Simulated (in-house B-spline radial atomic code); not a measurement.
**Md⁶⁴⁺: binding energies from hole states**

How much more does a second hole in Md⁶⁴⁺ cost because of the first?

Program: in-house B-spline radial atomic code version 1. Level of theory: Dirac-Hartree-Fock, average of configuration, Fermi nucleus, basis-set limit. These are calculated values, not measurements, unless marked.

## (1) Starting point

| Item | Value |
| --- | --- |
| element | mendelevium (Z = 101) |
| charge | +64 |
| electrons | 37 |
| configuration | [Kr] 4d1 |
| Hamiltonian | Dirac-Coulomb |
| nucleus | Fermi, rms radius 5.892 fm |

The outer shells:

[Kr] 4d1
```
[Kr] core
4d [↑ ][  ][  ][  ][  ]
```

The boxes draw the filling by Hund's rule, which heavy ions in jj coupling don't follow; these runs average over all states of the configuration.

Settings of the run:

```ini
Z = 101
electrons = 37.0
configuration = [Kr] 4d1
hamiltonian = dirac
method = hf
spin_polarised = False
nucleus = fermi
rms_radius = 5.892056891708521
mass_number = 258
atomic_mass = 258.098433634
speed_of_light = 137.035999084
```

This reference run was done before. Its total energy is -32316.550277 hartree, and its levels are (the highest eight at most):

```
orbital  occupation  energy (eV)  <r> (bohr)
  3p3/2           4     -9346.41      0.1363
  3d3/2           4     -8717.80      0.1170
  3d5/2           6     -8427.08      0.1225
  4s1/2           2     -5357.22      0.2528
  4p1/2           2     -5154.80      0.2475
  4p3/2           4     -4641.22      0.2753
  4d3/2         0.4     -4376.33      0.2616
  4d5/2         0.6     -4277.11      0.2689
```

Single holes known from earlier runs (ΔSCF): 1s 150538.0 eV, 3s 11279.3 eV, 3d3/2 8710.02 eV, 3d5/2 8420.09 eV, 4p1/2 5153.72 eV, 4p3/2 4640.43 eV, 4d 4315.93 eV.

## (2) The 4p3/2 and 4d holes

In configurations, a minus sign after the shell means j = l − 1/2 and a plus sign j = l + 1/2; the count of electrons follows.

The settings differ from step 1 so:

```diff
@@ -1,4 +1,4 @@
 Z = 101
-electrons = 37.0
-configuration = [Kr] 4d1
+electrons = 35.0
+configuration = 1s2 2s2 2p6 3s2 3p6 3d10 4s2 4p-2 4p+3
 hamiltonian = dirac
```

Results of the run (chosen fields of its result record, rounded):

```text
{
  "status": "converged",
  "scf [iteration, energy, orbital gradient]": [
    [1, -31820.0001225, 15.1],
    [2, -31982.2004493, 1.62],
    [3, -31983.9209697, 0.721],
    [4, -31984.2604772, 0.322],
    [5, -31984.342404, 0.0341],
    [6, -31984.3435051, 0.000164],
    [7, -31984.3435051, 5.2e-06],
    [8, -31984.3435051, 6.24e-08]
  ],
  "energy [hartree]": {"total": -31984.3435051, "kinetic": 42486.8976218, "nuclear": -79230.8220251, "coulomb": 5145.78595273, "exact_exchange": -386.205054601},
  "breit [hartree]": {"gaunt": 56.28351, "retardation": -5.649434, "frequency_dependence": -1.564167},
  "qed [hartree]": {"self_energy": 51.54507, "uehling": -15.03437, "wichmann_kroll": 0.881112},
  "recoil [hartree]": 0.03925478,
  "total_with_corrections [hartree]": -31897.8425272,
  "orbitals [hartree, bohr; first row names the columns]": [
    ["name", "occ", "eps", "<r>"],
    ["1s1/2", 2.0, -5544.2589, 0.011811],
    ["2s1/2", 2.0, -1204.8165, 0.048572],
    ["2p1/2", 2.0, -1170.333, 0.038772],
    ["2p3/2", 4.0, -943.1705, 0.050218],
    ["3s1/2", 2.0, -422.70418, 0.12536],
    ["3p1/2", 2.0, -407.41632, 0.11695],
    ["3p3/2", 4.0, -351.26482, 0.13612],
    ["3d3/2", 4.0, -328.44478, 0.11668],
    ["3d5/2", 6.0, -317.67781, 0.12215],
    ["4s1/2", 2.0, -203.08416, 0.25126],
    ["4p1/2", 2.0, -195.86709, 0.24589],
    ["4p3/2", 3.0, -176.73838, 0.27313]
  ],
  "sum_r [bohr^k]": {"-1": 784.7867, "1": 4.441606, "2": 0.8785324},
  "energy_minus_base [hartree]": 332.206771,
  "energy_minus_base_with_corrections [hartree]": 331.861345
}
```

Run time: 0.34 s. Hardware: 1 thread, shared host.

energy_minus_base is the energy less that of the reference run.

## (3) The 3d3/2 and 4p3/2 holes

The settings differ from step 2 so:

```diff
@@ -2,3 +2,3 @@
 electrons = 35.0
-configuration = 1s2 2s2 2p6 3s2 3p6 3d10 4s2 4p-2 4p+3
+configuration = 1s2 2s2 2p6 3s2 3p6 3d-3 3d+6 4s2 4p-2 4p+3 4d1
 hamiltonian = dirac
```

Results of the run:

```text
{
  "status": "converged",
  "scf [iteration, energy, orbital gradient]": [
    [1, -31660.2258348, 15.2],
    [2, -31819.7186403, 1.6],
    [3, -31821.5131525, 0.711],
    [4, -31821.8665038, 0.316],
    [5, -31821.9513681, 0.0351],
    [6, -31821.9525432, 0.000223],
    [7, -31821.9525433, 2.37e-06],
    [8, -31821.9525433, 4.78e-08]
  ],
  "energy [hartree]": {"total": -31821.9525433, "kinetic": 42313.8665266, "nuclear": -78802.0523764, "coulomb": 5041.58284198, "exact_exchange": -375.349535487},
  "breit [hartree]": {"gaunt": 55.8492, "retardation": -5.613883, "frequency_dependence": -1.568321},
  "qed [hartree]": {"self_energy": 51.57933, "uehling": -15.04107, "wichmann_kroll": 0.8815005},
  "recoil [hartree]": 0.03926096,
  "total_with_corrections [hartree]": -31735.8265249,
  "orbitals [hartree, bohr; first row names the columns]": [
    ["name", "occ", "eps", "<r>"],
    ["1s1/2", 2.0, -5548.5997, 0.011811],
    ["2s1/2", 2.0, -1208.9616, 0.048554],
    ["2p1/2", 2.0, -1174.401, 0.03875],
    ["2p3/2", 4.0, -947.37015, 0.050193],
    ["3s1/2", 2.0, -425.21466, 0.12506],
    ["3p1/2", 2.0, -409.70787, 0.11665],
    ["3p3/2", 4.0, -353.64605, 0.13568],
    ["3d3/2", 3.0, -331.30703, 0.11616],
    ["3d5/2", 6.0, -320.5151, 0.12161],
    ["4s1/2", 2.0, -204.09309, 0.25034],
    ["4p1/2", 2.0, -196.93958, 0.24488],
    ["4p3/2", 3.0, -177.65994, 0.27197],
    ["4d3/2", 0.4, -168.10064, 0.25805],
    ["4d5/2", 0.6, -164.3129, 0.26504]
  ],
  "sum_r [bohr^k]": {"-1": 780.5416, "1": 4.571883, "2": 0.9348955},
  "energy_minus_base [hartree]": 494.597733,
  "energy_minus_base_with_corrections [hartree]": 493.877348
}
```

Wall time 0.41 s (1 thread, shared host).

## (4) The 3d5/2 and 3d3/2 holes

The settings differ from step 3 so:

```diff
@@ -2,3 +2,3 @@
 electrons = 35.0
-configuration = 1s2 2s2 2p6 3s2 3p6 3d-3 3d+6 4s2 4p-2 4p+3 4d1
+configuration = 1s2 2s2 2p6 3s2 3p6 3d-3 3d+5 4s2 4p6 4d1
 hamiltonian = dirac
```

Results of the run:

```text
{
  "status": "converged",
  "scf [iteration, energy, orbital gradient]": [
    [1, -31521.3319008, 15.3],
    [2, -31678.2652861, 1.32],
    [3, -31679.7689382, 0.593],
    [4, -31680.0702352, 0.266],
    [5, -31680.1444993, 0.0273],
    [6, -31680.1453743, 0.000149],
    [7, -31680.1453743, 2.38e-06],
    [8, -31680.1453743, 4.39e-08]
  ],
  "energy [hartree]": {"total": -31680.1453743, "kinetic": 42189.861607, "nuclear": -78447.3399775, "coulomb": 4945.97609774, "exact_exchange": -368.643101527},
  "breit [hartree]": {"gaunt": 55.68006, "retardation": -5.599346, "frequency_dependence": -1.591513},
  "qed [hartree]": {"self_energy": 51.62796, "uehling": -15.04721, "wichmann_kroll": 0.8819069},
  "recoil [hartree]": 0.03933069,
  "total_with_corrections [hartree]": -31594.1541857,
  "orbitals [hartree, bohr; first row names the columns]": [
    ["name", "occ", "eps", "<r>"],
    ["1s1/2", 2.0, -5552.3025, 0.011812],
    ["2s1/2", 2.0, -1212.8706, 0.048543],
    ["2p1/2", 2.0, -1178.3648, 0.038747],
    ["2p3/2", 4.0, -951.18569, 0.050161],
    ["3s1/2", 2.0, -427.76481, 0.12476],
    ["3p1/2", 2.0, -412.5134, 0.11633],
    ["3p3/2", 4.0, -355.90288, 0.13514],
    ["3d3/2", 3.0, -334.24171, 0.11569],
    ["3d5/2", 5.0, -323.30598, 0.12109],
    ["4s1/2", 2.0, -205.32579, 0.24946],
    ["4p1/2", 2.0, -198.03696, 0.24387],
    ["4p3/2", 4.0, -178.50142, 0.27101],
    ["4d3/2", 0.4, -169.10837, 0.25667],
    ["4d5/2", 0.6, -165.32738, 0.26378]
  ],
  "sum_r [bohr^k]": {"-1": 777.0297, "1": 4.705748, "2": 0.994139},
  "energy_minus_base [hartree]": 636.404902,
  "energy_minus_base_with_corrections [hartree]": 635.549687
}
```

It took 0.41 s on 1 thread, shared host.

## (5) The 3s and 4p1/2 holes

The settings differ from step 4 so:

```diff
@@ -2,3 +2,3 @@
 electrons = 35.0
-configuration = 1s2 2s2 2p6 3s2 3p6 3d-3 3d+5 4s2 4p6 4d1
+configuration = 1s2 2s2 2p6 3s1 3p6 3d10 4s2 4p-1 4p+4 4d1
 hamiltonian = dirac
```

Results of the run:

```text
{
  "status": "converged",
  "scf [iteration, energy, orbital gradient]": [
    [1, -31540.0544664, 15.7],
    [2, -31705.9174018, 1.82],
    [3, -31707.9113164, 0.804],
    [4, -31708.3014005, 0.355],
    [5, -31708.3942108, 0.0408],
    [6, -31708.3955684, 0.0003],
    [7, -31708.3955684, 2.4e-06],
    [8, -31708.3955684, 6.52e-08]
  ],
  "energy [hartree]": {"total": -31708.3955684, "kinetic": 41956.2367029, "nuclear": -78327.9055547, "coulomb": 5034.17625383, "exact_exchange": -370.9029705},
  "breit [hartree]": {"gaunt": 55.44905, "retardation": -5.587438, "frequency_dependence": -1.617504},
  "qed [hartree]": {"self_energy": 50.73291, "uehling": -14.77162, "wichmann_kroll": 0.8665651},
  "recoil [hartree]": 0.03884284,
  "total_with_corrections [hartree]": -31623.2847543,
  "orbitals [hartree, bohr; first row names the columns]": [
    ["name", "occ", "eps", "<r>"],
    ["1s1/2", 2.0, -5550.2178, 0.01181],
    ["2s1/2", 2.0, -1208.7646, 0.048579],
    ["2p1/2", 2.0, -1174.7377, 0.038754],
    ["2p3/2", 4.0, -947.40494, 0.050176],
    ["3s1/2", 1.0, -425.71021, 0.12534],
    ["3p1/2", 2.0, -409.65912, 0.11676],
    ["3p3/2", 4.0, -353.38405, 0.13561],
    ["3d3/2", 4.0, -331.22568, 0.11622],
    ["3d5/2", 6.0, -320.41804, 0.12167],
    ["4s1/2", 2.0, -204.06875, 0.25026],
    ["4p1/2", 1.0, -197.27114, 0.24468],
    ["4p3/2", 4.0, -177.68335, 0.27207],
    ["4d3/2", 0.4, -168.04835, 0.2579],
    ["4d5/2", 0.6, -164.54237, 0.26497]
  ],
  "sum_r [bohr^k]": {"-1": 775.8408, "1": 4.59087, "2": 0.948523},
  "energy_minus_base [hartree]": 608.154708,
  "energy_minus_base_with_corrections [hartree]": 606.419118
}
```

Run time: 0.42 s. Hardware: 1 thread, shared host.

## (6) The 1s and 1s holes

The settings differ from step 5 so:

```diff
@@ -2,3 +2,3 @@
 electrons = 35.0
-configuration = 1s2 2s2 2p6 3s1 3p6 3d10 4s2 4p-1 4p+4 4d1
+configuration = 2s2 2p6 3s2 3p6 3d10 4s2 4p6 4d1
 hamiltonian = dirac
```

Results of the run:

```text
{
  "status": "converged",
  "scf [iteration, energy, orbital gradient]": [
    [1, -20943.8563121, 16.7],
    [2, -21171.3908197, 2.04],
    [3, -21174.4373659, 0.894],
    [4, -21175.0296217, 0.394],
    [5, -21175.1692886, 0.0491],
    [6, -21175.1714285, 0.000225],
    [7, -21175.1714285, 3.06e-06],
    [8, -21175.1714285, 5.48e-08]
  ],
  "energy [hartree]": {"total": -21175.1714285, "kinetic": 26620.5476218, "nuclear": -51951.9317757, "coulomb": 4454.65725296, "exact_exchange": -298.444527602},
  "breit [hartree]": {"gaunt": 17.79089, "retardation": -1.644435, "frequency_dependence": -0.09906176},
  "qed [hartree]": {"self_energy": 14.12849, "uehling": -3.507293, "wichmann_kroll": 0.205059},
  "recoil [hartree]": 0.03334952,
  "total_with_corrections [hartree]": -21148.2644253,
  "orbitals [hartree, bohr; first row names the columns]": [
    ["name", "occ", "eps", "<r>"],
    ["2s1/2", 2.0, -1242.5175, 0.047788],
    ["2p1/2", 2.0, -1221.668, 0.037727],
    ["2p3/2", 4.0, -977.5426, 0.049224],
    ["3s1/2", 2.0, -434.55694, 0.12306],
    ["3p1/2", 2.0, -422.01448, 0.11396],
    ["3p3/2", 4.0, -361.68721, 0.13313],
    ["3d3/2", 4.0, -338.55667, 0.11391],
    ["3d5/2", 6.0, -326.82651, 0.11951],
    ["4s1/2", 2.0, -207.34537, 0.24709],
    ["4p1/2", 2.0, -200.75806, 0.24056],
    ["4p3/2", 4.0, -180.27475, 0.26834],
    ["4d3/2", 0.4, -170.45123, 0.25432],
    ["4d5/2", 0.6, -166.42231, 0.26178]
  ],
  "sum_r [bohr^k]": {"-1": 514.4519, "1": 4.854658, "2": 1.002324},
  "energy_minus_base [hartree]": 11141.3788,
  "energy_minus_base_with_corrections [hartree]": 11081.4394
}
```

It took 0.42 s on 1 thread, shared host.

Radial density 4πr²n(r) and radial functions P(r) = rR(r):

```
r (bohr)      4πr²n    4p3/2    4d5/2
 0.00100      9.033   0.0107   0.0001
 0.00144      13.54   0.0205   0.0002
 0.00206      19.30   0.0386   0.0005
 0.00295      26.00   0.0719   0.0015
 0.00423      32.60   0.1312   0.0040
 0.00606      37.91   0.2319   0.0107
 0.00869      43.48   0.3925   0.0279
  0.0125      58.79   0.6226   0.0706
  0.0179      99.58   0.8830   0.1675
  0.0256      163.4   1.0491   0.3662
  0.0367      198.1   0.8738   0.7176
  0.0526      167.0   0.1172   1.1820
  0.0755      162.4  -1.0073   1.4659
   0.108      183.6  -1.4088   0.9828
   0.155      102.5  -0.0355  -0.5562
   0.222      60.30   1.9561  -2.0684
   0.319      33.26   2.0260  -1.9178
   0.457      3.250   0.6979  -0.6895
   0.655    0.02839   0.0685  -0.0773
   0.939  9.280e-06   0.0012  -0.0017
```

On the record's full grid the radial density has clear maxima near r = 0.037, 0.11 bohr.

## (7) Binding energies

| two holes | ΔSCF (eV) | less the two single holes (eV) |
| --- | --- | --- |
| 4p3/2 and 4d | 9039.81 | 83.45 |
| 3d3/2 and 4p3/2 | 13458.7 | 108.23 |
| 3d5/2 and 3d3/2 | 17317.5 | 187.35 |
| 3s and 4p1/2 | 16548.7 | 115.67 |
| 1s and 1s | 303172.4 | 2096.42 |

**Reading.** Two holes cost more than the sum of each, because the second electron leaves a more charged ion. The excess runs from 83.4 eV (4p3/2 and 4d) to 2096.4 eV (1s and 1s); it tends to be largest where both holes are compact. Two partly filled shells share a symmetry and can mix in the average, which may lower the energy, in these hole states: 3d3/2 and 4p3/2; 3d5/2 and 3d3/2; 3d3/2; 3d5/2. Values are for the free ion, measured from the vacuum level.
